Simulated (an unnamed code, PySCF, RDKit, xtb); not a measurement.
# CH2BrCl: a search for the lowest isomer

Given the formula CH2BrCl and nothing else, which arrangement of the atoms is the most stable in the gas at 298.15 K, and what are its properties?

Plan: many cheap relaxations first (GFN2-xTB), then density-functional screening, relaxation at r2SCAN-D4/def2-SVP, vibrations and a final energy. The numbers are computed, not measured.

### 1 Candidates

All bonding patterns within simple valence rules are listed by program: one Lewis structure each, at most two rings and one unusual centre or charged pair. O–O, O–halogen and N–halogen bonds and N–N–N chains are not drawn. That gives 1 candidate.

| label | SMILES | spin |
| --- | --- | --- |
| c199 | ClCBr | singlet |

Candidates are built by distance geometry, with a force field where one applies, in up to four conformers (letters a to d). 10 starts with atoms placed at random are added, to find patterns that the rules miss.

### 2 Search with GFN2-xTB

All 11 starts are relaxed the same way. One of them, c183 (atoms placed at random), in full:

The input, start.xyz:

```xyz
5
c183
C     -0.119550     0.224350    -0.204400
Br    -1.522490    -1.224640     0.166420
Cl    -1.623820     0.478600    -1.148230
H     -1.745220     0.414520     0.234430
H     -0.409470     0.453050    -1.210690
```

Started as:

```console
xtb start.xyz --gfn 2 --opt
```

The log of the run, cut to the lines that bear on the results:

```text
* xtb version 6.7.1
[...]
          :  # basis functions                  26          :
[...]
          :  # electrons                        20          :
[...]
          :  Hamiltonian                  GFN2-xTB          :
[...]
          :  net charge                          0          :
          :  unpaired electrons                  0          :
[...]
   *** convergence criteria satisfied after 16 iterations ***
[...]
   *** GEOMETRY OPTIMIZATION CONVERGED AFTER 24 ITERATIONS ***
[...]
   *** convergence criteria satisfied after 3 iterations ***
[...]
         ::                     SUMMARY                     ::
         :::::::::::::::::::::::::::::::::::::::::::::::::::::
         :: total energy             -11.778278522938 Eh    ::
         :: gradient norm              0.000177055800 Eh/a0 ::
         :: HOMO-LUMO gap              4.820720722938 eV    ::
         ::.................................................::
         :: SCC energy               -11.821426677911 Eh    ::
         :: -> isotropic ES            0.008873728354 Eh    ::
         :: -> anisotropic ES          0.000139010476 Eh    ::
         :: -> anisotropic XC         -0.001471250294 Eh    ::
         :: -> dispersion             -0.002584022498 Eh    ::
         :: repulsion energy           0.043148154973 Eh    ::
         :: add. restraining           0.000000000000 Eh    ::
         :: total charge              -0.000000000000 e     ::
         :::::::::::::::::::::::::::::::::::::::::::::::::::::
[...]
        10        2.0000           -0.4286048             -11.6629 (HOMO)
        11                         -0.2514466              -6.8422 (LUMO)
[...]
     #   Z          covCN         q      C6AA      α(0)
     1   6          3.653     0.088    19.407     6.326
     2  35          1.086    -0.124   188.450    22.134
     3  17          1.057    -0.153   103.967    15.600
     4   1          0.926     0.094     1.838     2.120
     5   1          0.926     0.094     1.838     2.120
[...]
     #   Z sym  total        # sym  WBO       # sym  WBO       # sym  WBO
 ---------------------------------------------------------------------------
     1   6      3.929 --     2      0.989     3      0.987     5      0.976
                             4      0.976
     2  35      1.057 --     1      0.989
     3  17      1.052 --     1      0.987
     4   1      0.991 --     1      0.976
     5   1      0.991 --     1      0.976
 ---------------------------------------------------------------------------
[...]
molecular dipole:
                 x           y           z       tot (Debye)
 q only:        0.518       0.426       0.350
   full:        0.430       1.198      -0.086       3.241
molecular quadrupole (traceless):
[...]
          | TOTAL ENERGY              -11.778278522938 Eh   |
          | GRADIENT NORM               0.000177055800 Eh/α |
          | HOMO-LUMO GAP               4.820720722938 eV   |
           -------------------------------------------------
[...]
```

### 3 What the search left

11 of the 11 relaxations converged; 8 ended on a minimum already found. 3 distinct structures remain:

| label | start | SMILES after | spin | energy (kcal/mol) |
| --- | --- | --- | --- | --- |
| c183 | random and drawn | ClCBr | singlet | 0.0 |
| c079 | random | [Cl][CH][BrH] ‡ | singlet | 73.3 |
| c580 | random | [ClH][CH][Br] ‡ | singlet | 76.3 |

‡ marks the bonded skeleton alone, with all bonds drawn single: no Lewis structure was assigned that passes a check against the bond lengths.

### 4 Single points on the low minima

A choice of the minima (the low ones first, few conformers of a pattern, up to a cap) and the lowest that fell apart get a single point at r2SCAN-D4/def2-SVP on the tight-binding geometry, and one at HF/STO-3G for comparison. The lowest singlets are also tried as triplets at the same geometry (label ending in t). The first, c183:

The input, input.yaml:

```yaml
crystal:
  periodic: [false, false, false]
  atoms:
    - {symbol: C, position_ang: [-0.981209, 0.199285, -0.383359]}
    - {symbol: Br, position_ang: [-1.235936, -1.642220, 0.170676]}
    - {symbol: Cl, position_ang: [-2.060739, 0.662544, -1.712363]}
    - {symbol: H, position_ang: [-1.192426, 0.828224, 0.478877]}
    - {symbol: H, position_ang: [0.049759, 0.298046, -0.716301]}
basis:
  gaussian:
    orbitals: def2-SVP
total_charge: 0
hamiltonian:
  xc: {name: r2SCAN}
  dispersion: d4
scf:
  lower_state_search: "off"
```

Started as:

```console
dft run input.yaml --threads 1 --pin off --max-ram 2610MiB --events-out events.jsonl --progress --plain --runs-dir runs
```

The log of the run, cut to the lines that bear on the results:

```text
Warning: RAYON_NUM_THREADS=1 ignored (pool sized by the plan → 1); use --threads N
Functional definition: r2SCAN
  name "r2SCAN"
[...]
814 factors; their error is unknown
[...]
mean field -83623.48864411 eV, -3073.1065256347 hartree, gradient 2.4e-6 eV, S^2 0.000000; 0 other end points of the search recorded, 0 dependent functions left out
reference -83623.48864976 eV, -3073.1065258424 hartree; 30, 30 occupied and 44, 44 virtual orbitals, 814 factors
Total energy: -83623.51024874 eV, -3073.1073195902 hartree
Checks for a lower state left out: stability, starts, cluster_reference, orbital_swaps, neighbouring_geometries, increment
```

It took 1.8 s on 1 thread of Arm Neoverse V2, shared host.

Relative energies in kcal/mol, each column from its lowest structure that stays in one piece:

| label | SMILES | spin | GFN2-xTB | HF/STO-3G | r2SCAN-D4/def2-SVP |
| --- | --- | --- | --- | --- | --- |
| c183 | ClCBr | singlet | 0.0 | 0.0 | 0.0 |
| c079 | [Cl][CH][BrH] ‡ | singlet | 73.3 | 116.4 | 92.8 |
| c580 | [ClH][CH][Br] ‡ | singlet | 76.3 | 151.2 | 93.7 |
| c183t | ClCBr | triplet | – | – | 125.3 |
| c079t | [Cl][CH][BrH] ‡ | triplet | – | – | 127.9 |
| c580t | [ClH][CH][Br] ‡ | triplet | – | – | 164.4 |

‡ marks the bonded skeleton alone, with all bonds drawn single: no Lewis structure was assigned that passes a check against the bond lengths.

### 5 Refinement at r2SCAN-D4/def2-SVP

3 candidates are relaxed at r2SCAN-D4/def2-SVP (chosen among the lowest in one piece). The first, c183:

Edit input.yaml of step 4 so:

```diff
@@ -11,7 +11,8 @@
     orbitals: def2-SVP
-total_charge: 0
-hamiltonian:
-  xc: {name: r2SCAN}
-  dispersion: d4
 scf:
   lower_state_search: "off"
+relax:
+  f_tol: 0.003
+hamiltonian:
+  xc: r2scan
+  dispersion: d4
```

Started as:

```console
dft run input.yaml --threads 1 --pin off --max-ram 2610MiB --events-out events.jsonl --progress --plain --runs-dir runs
```

The log of the run, cut to the lines that bear on the results:

```text
Warning: RAYON_NUM_THREADS=1 ignored (pool sized by the plan → 1); use --threads N
[...]
[... 2 set-up lines as earlier in the session ...]
[...]
814 factors; their error is unknown
[...]
mean field -83623.48864406 eV, -3073.1065256329 hartree, gradient 1.1e-6 eV, S^2 0.000000; 0 other end points of the search recorded, 0 dependent functions left out
[...]
reference -83623.48864972 eV, -3073.1065258407 hartree; 30, 30 occupied and 44, 44 virtual orbitals, 814 factors
relax step   1: F+E_penalty+E_count = -83623.51024304 eV  Δ(F+E_penalty+E_count) = +0.000e0 eV  max|allowed force component| = 2.925e-1 eV/Å  Δτ_max = 0.0000 Å  (15 SCF iters, accepted)
[...]
relax step   4: F+E_penalty+E_count = -83623.51455322 eV  Δ(F+E_penalty+E_count) = -1.267e-4 eV  max|allowed force component| = 9.174e-3 eV/Å  Δτ_max = 0.0021 Å  (13 SCF iters, accepted)
[...]
relax step   5: F+E_penalty+E_count = -83623.51455847 eV  Δ(F+E_penalty+E_count) = -5.253e-6 eV  max|allowed force component| = 1.157e-3 eV/Å  Δτ_max = 0.0005 Å  (13 SCF iters, accepted)
Total energy: -83623.51456413 eV, -3073.1074781777 hartree
Atom 0 at    -0.988585     0.195107    -0.389113 Å, force     0.000910     0.001118     0.000444 eV/Å
Atom 1 at    -1.227917    -1.649533     0.181819 Å, force    -0.000189    -0.001157     0.000317 eV/Å
Atom 2 at    -2.058095     0.676703    -1.715500 Å, force    -0.000414     0.000172    -0.000508 eV/Å
Atom 3 at    -1.196919     0.828434     0.480078 Å, force     0.000072    -0.000160    -0.000340 eV/Å
Atom 4 at     0.050965     0.295169    -0.719754 Å, force    -0.000379     0.000028     0.000087 eV/Å
Dipole moment:     0.224856     0.218255     0.136858 e Å
Checks for a lower state left out: stability, starts, cluster_reference, orbital_swaps, neighbouring_geometries, increment
```

Wall time 11 s (1 thread of Arm Neoverse V2, shared host).

Energy change by step (eV): 0.0000, -0.0033, -0.0042, -0.0043, -0.0043.

After the run. Bond lengths: C1–Br2 1.946 Å, C1–Cl3 1.771 Å, C1–H4 1.095 Å, C1–H5 1.095 Å. Angles: Br2–C1–Cl3 113.8°, Br2–C1–H4 107.0°, Br2–C1–H5 107.0°, Cl3–C1–H4 108.8°, Cl3–C1–H5 108.8°, H4–C1–H5 111.5°.

### 6 Ranking at r2SCAN-D4/def2-SVP

| label | spin | r2SCAN-D4/def2-SVP (kcal/mol) | r2SCAN-D4/def2-SVP, relaxed (kcal/mol) | time | note |
| --- | --- | --- | --- | --- | --- |
| c079 | singlet | 92.8 | 0.0 | 59 s | same minimum as c183 |
| c183 | singlet | 0.0 | 0.0 | 11 s |  |
| c580 | singlet | 93.7 | 85.8 | 59 s | fell apart (Cl.[CH]Br) |

c079: Bond lengths: C1–Br2 1.946 Å, C1–Cl3 1.771 Å, C1–H4 1.095 Å, C1–H5 1.095 Å. Angles: Br2–C1–Cl3 113.8°, Br2–C1–H4 107.0°, Br2–C1–H5 107.0°, Cl3–C1–H4 108.8°, Cl3–C1–H5 108.8°, H4–C1–H5 111.5°.

c183: Bond lengths: C1–Br2 1.946 Å, C1–Cl3 1.771 Å, C1–H4 1.095 Å, C1–H5 1.095 Å. Angles: Br2–C1–Cl3 113.8°, Br2–C1–H4 107.0°, Br2–C1–H5 107.0°, Cl3–C1–H4 108.8°, Cl3–C1–H5 108.8°, H4–C1–H5 111.5°.

c580: Bond lengths: C1–Br2 1.891 Å, Cl3–H4 1.290 Å, C1–H5 1.122 Å. Angles: Br2–C1–H5 100.1°.

### 7 Vibrations and thermal terms

The lowest few in one piece go on as finalists (c580 drops out). Harmonic vibrations at r2SCAN-D4/def2-SVP test each finalist and give the zero-point energy and the thermal terms. The first, c183:

The input, input.yaml:

```yaml
basis:
  gaussian:
    orbitals: def2-SVP
crystal:
  periodic: [false, false, false]
  atoms:
    - {symbol: C, position_ang: [-0.988585, 0.195107, -0.389113]}
    - {symbol: Br, position_ang: [-1.227917, -1.649533, 0.181819]}
    - {symbol: Cl, position_ang: [-2.058095, 0.676703, -1.715500]}
    - {symbol: H, position_ang: [-1.196919, 0.828434, 0.480078]}
    - {symbol: H, position_ang: [0.050965, 0.295169, -0.719754]}
hamiltonian:
  xc: r2scan
  dispersion: d4
scf:
  lower_state_search: "off"
phonons: {}
```

Started as:

```console
dft run input.yaml --threads 1 --pin off --max-ram 2610MiB --events-out events.jsonl --progress --plain --runs-dir runs
```

The log of the run, cut to the lines that bear on the results:

```text
Warning: RAYON_NUM_THREADS=1 ignored (pool sized by the plan → 1); use --threads N
[... 2 set-up lines as earlier in the session ...]
[...]
814 factors; their error is unknown
[...]
mean field -83623.49298488 eV, -3073.1066851550 hartree, gradient 1.3e-6 eV, S^2 0.000000; 0 other end points of the search recorded, 0 dependent functions left out
[...]
reference -83623.49299054 eV, -3073.1066853630 hartree; 30, 30 occupied and 44, 44 virtual orbitals, 814 factors
[...]
814 factors; their error is unknown
mean field -83623.49288139 eV, -3073.1066813517 hartree, gradient 1.2e-6 eV, S^2 0.000000; 0 other end points of the search recorded, 0 dependent functions left out
[...]
reference -83623.49288705 eV, -3073.1066815596 hartree; 30, 30 occupied and 44, 44 virtual orbitals, 814 factors
[...]
814 factors; their error is unknown
[...]
reference -83623.49291797 eV, -3073.1066826961 hartree; 30, 30 occupied and 44, 44 virtual orbitals, 814 factors
Total energy: -83623.51456408 eV, -3073.1074781759 hartree
Atom 0 at    -0.988585     0.195107    -0.389113 Å, force     0.000908     0.001121     0.000446 eV/Å
Atom 1 at    -1.227917    -1.649533     0.181819 Å, force    -0.000188    -0.001157     0.000318 eV/Å
Atom 2 at    -2.058095     0.676703    -1.715500 Å, force    -0.000409     0.000172    -0.000502 eV/Å
Atom 3 at    -1.196919     0.828434     0.480078 Å, force     0.000069    -0.000164    -0.000347 eV/Å
Atom 4 at     0.050965     0.295169    -0.719754 Å, force    -0.000380     0.000028     0.000085 eV/Å
Dipole moment:     0.224856     0.218255     0.136858 e Å
Vibrations: 226.57 600.53 728.63 850.86 1138.68 1237.12 1424.84 3117.01 3216.99 cm⁻¹, zero-point energy 0.777457 eV
Checks for a lower state left out: stability, starts, cluster_reference, orbital_swaps, neighbouring_geometries, increment
```

Run time: 37 s. Hardware: 1 thread of Arm Neoverse V2, shared host.

### 8 Zero-point energy and free-energy terms

At 298.15 K and 1 atm, ideal gas, rigid rotor and harmonic oscillator:

| label | SMILES | spin | point group | lowest mode (cm⁻¹) | zero-point (kcal/mol) | G − E (kcal/mol) |
| --- | --- | --- | --- | --- | --- | --- |
| c183 | ClCBr | singlet | Cs | 227 | 17.9 | 0.3 |

### 9 The final energy

Single points at CCSD(T)/def2-TZVPP on the refined geometries decide the order.

c183, CCSD(T)/def2-TZVPP:

Edit input.yaml of step 7 so:

```diff
@@ -2,3 +2,3 @@
   gaussian:
-    orbitals: def2-SVP
+    orbitals: def2-TZVPP
 crystal:
@@ -11,7 +11,4 @@
     - {symbol: H, position_ang: [0.050965, 0.295169, -0.719754]}
-hamiltonian:
-  xc: r2scan
-  dispersion: d4
-scf:
-  lower_state_search: "off"
-phonons: {}
+correlation:
+  method: ccsd_t
+  frozen_orbitals: {C: 1, Cl: 5, H: 0, Br: 9}
```

Started as:

```console
dft run input.yaml --threads 1 --pin off --max-ram 2610MiB --events-out events.jsonl --progress --plain --runs-dir runs
```

The log of the run, cut to the lines that bear on the results:

```text
Warning: RAYON_NUM_THREADS=1 ignored (pool sized by the plan → 1); use --threads N
Functional definition: HF
  name "HF"
[...]
920 factors; integrals over basis functions are off by at most 9.7e-4 eV
[...]
mean field -83565.24857868 eV, -3070.9662427066 hartree, gradient 2.1e-6 eV, S^2 0.000000; 0 other end points of the search recorded, 0 dependent functions left out
15 core orbitals not correlated: weight in the atoms' cores, before any rotation towards them, 1.000 or more for the frozen orbitals, at most 0.000 for the correlated occupied ones
reference -83565.24857868 eV, -3070.9662427066 hartree; 15, 15 occupied and 119, 119 virtual orbitals, 920 factors
second order -17.45051133 eV of doubles, -0.00000000 eV of singles
cycle   1  -17.75636879 eV  change   -3.1e-1 eV  update   8.1e-2
[...]
cycle   8  -18.23222491 eV  change   -9.8e-7 eV  update   3.5e-5
perturbative correction -0.72749935 eV, -0.0267351081 hartree
Total energy: -83584.20830294 eV, -3071.6629997219 hartree
```

Wall time 23 s (1 thread of Arm Neoverse V2, shared host); peak memory 0.69 GiB.

### 10 Free energies and the winner

Energies in kcal/mol from c183; G adds the thermal terms to the CCSD(T)/def2-TZVPP energy. The columns left of the relaxed level are at the tight-binding geometries.

| label | SMILES | spin | GFN2-xTB | HF/STO-3G | r2SCAN-D4/def2-SVP | r2SCAN-D4/def2-SVP, relaxed | HF/def2-TZVPP | MP2/def2-TZVPP | CCSD(T)/def2-TZVPP | G | share at equilibrium | T1 |
| --- | --- | --- | --- | --- | --- | --- | --- | --- | --- | --- | --- | --- |
| c183 | ClCBr | singlet | 0.0 | 0.0 | 0.0 | 0.0 | 0.0 | 0.0 | 0.0 | 0.0 | 100.0 % | 0.008 |

Lowest found: c183, `ClCBr`, a singlet of point group Cs. Bond lengths: C1–Br2 1.946 Å, C1–Cl3 1.771 Å, C1–H4 1.095 Å, C1–H5 1.095 Å. Angles: Br2–C1–Cl3 113.8°, Br2–C1–H4 107.0°, Br2–C1–H5 107.0°, Cl3–C1–H4 108.8°, Cl3–C1–H5 108.8°, H4–C1–H5 111.5°.

```xyz
5

C    -0.9886    0.1951   -0.3891
Br   -1.2279   -1.6495    0.1818
Cl   -2.0581    0.6767   -1.7155
H    -1.1969    0.8284    0.4801
H     0.0510    0.2952   -0.7198
```

### 11 Density, orbitals and dipole (PBE0/def2-TZVPD)

Edit input.yaml of step 9 so:

```diff
@@ -1,4 +1 @@
-basis:
-  gaussian:
-    orbitals: def2-TZVPP
 crystal:
@@ -11,4 +8,7 @@
     - {symbol: H, position_ang: [0.050965, 0.295169, -0.719754]}
-correlation:
-  method: ccsd_t
-  frozen_orbitals: {C: 1, Cl: 5, H: 0, Br: 9}
+basis:
+  gaussian:
+    orbitals: def2-TZVPD
+hamiltonian:
+  xc: pbe0
+output: {forces: true, orbitals: {seedname: orbitals}}
```

Started as:

```console
dft run input.yaml --threads 1 --pin off --max-ram 2610MiB --events-out events.jsonl --progress --plain --runs-dir runs
```

The log of the run, cut to the lines that bear on the results:

```text
Warning: RAYON_NUM_THREADS=1 ignored (pool sized by the plan → 1); use --threads N
Functional definition: PBE0
  name "PBE0"
[...]
1056 factors; their error is unknown
[...]
mean field -83625.82113582 eV, -3073.1922431238 hartree, gradient 4.5e-5 eV, S^2 0.000000; 0 other end points of the search recorded, 0 dependent functions left out
[...]
reference -83625.82117834 eV, -3073.1922446865 hartree; 30, 30 occupied and 128, 128 virtual orbitals, 1056 factors
Total energy: -83625.82117834 eV, -3073.1922446865 hartree
Atom 0 at    -0.988585     0.195107    -0.389113 Å, force     0.098942     0.104667     0.056386 eV/Å
Atom 1 at    -1.227917    -1.649533     0.181819 Å, force     0.008511     0.300286    -0.124610 eV/Å
Atom 2 at    -2.058095     0.676703    -1.715500 Å, force     0.219037    -0.141561     0.290726 eV/Å
Atom 3 at    -1.196919     0.828434     0.480078 Å, force     0.033802    -0.215901    -0.300711 eV/Å
Atom 4 at     0.050965     0.295169    -0.719754 Å, force    -0.360293    -0.047491     0.078209 eV/Å
Dipole moment:     0.216212     0.207873     0.132482 e Å
```

It took 7.2 s on 1 thread of Arm Neoverse V2, shared host.

### 12 Frequencies after a tight-binding relaxation (GFN2-xTB)

The input, start.xyz:

```xyz
5
c183
C     -0.988585     0.195107    -0.389113
Br    -1.227917    -1.649533     0.181819
Cl    -2.058095     0.676703    -1.715500
H     -1.196919     0.828434     0.480078
H      0.050965     0.295169    -0.719754
```

Started as:

```console
xtb start.xyz --gfn 2 --ohess tight
```

The log of the run, cut to the lines that bear on the results:

```text
* xtb version 6.7.1
[...]
          :  # basis functions                  26          :
[...]
          :  # electrons                        20          :
[...]
          :  Hamiltonian                  GFN2-xTB          :
[...]
          :  net charge                          0          :
          :  unpaired electrons                  0          :
[...]
   *** convergence criteria satisfied after 14 iterations ***
[...]
   *** GEOMETRY OPTIMIZATION CONVERGED AFTER 6 ITERATIONS ***
[...]
   *** convergence criteria satisfied after 3 iterations ***
[...]
         ::                     SUMMARY                     ::
         :::::::::::::::::::::::::::::::::::::::::::::::::::::
         :: total energy             -11.778278626949 Eh    ::
         :: gradient norm              0.000099671735 Eh/a0 ::
         :: HOMO-LUMO gap              4.820844037935 eV    ::
         ::.................................................::
         :: SCC energy               -11.821435951149 Eh    ::
         :: -> isotropic ES            0.008873495540 Eh    ::
         :: -> anisotropic ES          0.000136637222 Eh    ::
         :: -> anisotropic XC         -0.001473274373 Eh    ::
         :: -> dispersion             -0.002583988657 Eh    ::
         :: repulsion energy           0.043157324200 Eh    ::
         :: add. restraining           0.000000000000 Eh    ::
         :: total charge               0.000000000000 e     ::
         :::::::::::::::::::::::::::::::::::::::::::::::::::::
[...]
        10        2.0000           -0.4286109             -11.6631 (HOMO)
        11                         -0.2514481              -6.8423 (LUMO)
[...]
     #   Z          covCN         q      C6AA      α(0)
     1   6          3.653     0.088    19.407     6.326
     2  35          1.086    -0.124   188.448    22.134
     3  17          1.056    -0.153   103.969    15.600
     4   1          0.926     0.094     1.838     2.120
     5   1          0.926     0.094     1.838     2.120
[...]
          | TOTAL ENERGY              -11.778278626949 Eh   |
          | TOTAL ENTHALPY            -11.746385681388 Eh   |
          | TOTAL FREE ENERGY         -11.779252762108 Eh   |
          | GRADIENT NORM               0.000099717364 Eh/α |
[...]
```

(Continued in part 2 of 2.)
